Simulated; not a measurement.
**The series with 37 electrons, Rb to Bk⁶⁰⁺**

The task here is to estimate one member of a computed series from the others.

Program: a radial shooting solver on a logarithmic mesh, Libxc functionals. Level of theory: Dirac Kohn-Sham, PBE, spin-unpolarised, spherical densities, point nucleus. These are calculated values, not measurements, unless marked.

## The system

| Property | Result |
| --- | --- |
| electrons | 37 |
| ions | Rb, Zr³⁺, Tc⁶⁺, Pd⁹⁺, In¹²⁺, Te¹⁵⁺, Cs¹⁸⁺, Ce²¹⁺, Pm²⁴⁺, Gd²⁷⁺, Ho³⁰⁺, Yb³³⁺, Ta³⁶⁺, Os³⁹⁺, Au⁴²⁺, Pb⁴⁵⁺, At⁴⁸⁺, Ra⁵¹⁺, Pa⁵⁴⁺, Pu⁵⁷⁺, Bk⁶⁰⁺ |
| configuration | [Kr] 5s1 |

The outer shells:

[Kr] 5s1
```
[Kr] core
5s [↑ ]
```

The first run:

Input:

```text
Z 37
configuration [Kr] 5s1
relativity Dirac
functional pbe,pbe
spin unpolarised
j_filling energy
nucleus point
c 137.035999084
```

Steps of the session up to this table: Rb.

One of the session's tables, all rows but one given; the rest of the session is left out.

It belongs to the step «Rb». Radial moments (bohr):

| level | <r> | outermost maximum (interpolated) | 90 % within | nodes |
| --- | --- | --- | --- | --- |
| 3p1/2 | 0.5116 | 0.441 | 0.779 | 1 |
| 3p3/2 | 0.5221 | 0.449 | 0.794 | 1 |
| 3d3/2 | ? | ? | ? | ? |
| 3d5/2 | 0.5269 | 0.394 | 0.858 | 0 |
| 4s1/2 | 1.456 | 1.26 | 2.15 | 3 |
| 4p1/2 | 1.701 | 1.41 | 2.58 | 2 |
| 4p3/2 | 1.740 | 1.44 | 2.64 | 2 |
| 5s1/2 | 5.247 | 4.37 | 7.91 | 4 |

Q: Estimate the row for 3d3/2 from the others.

The run gave: <r>: 0.5231; outermost maximum (interpolated): 0.392; 90 % within: 0.852; nodes: 0. In the column «<r>» it lies between 3p3/2 (0.5221) and 3d5/2 (0.5269).

Cost: 21 timed runs behind this needed 0.14 to 0.17 s of wall time each (median 0.15 s), on one thread (processor not recorded).
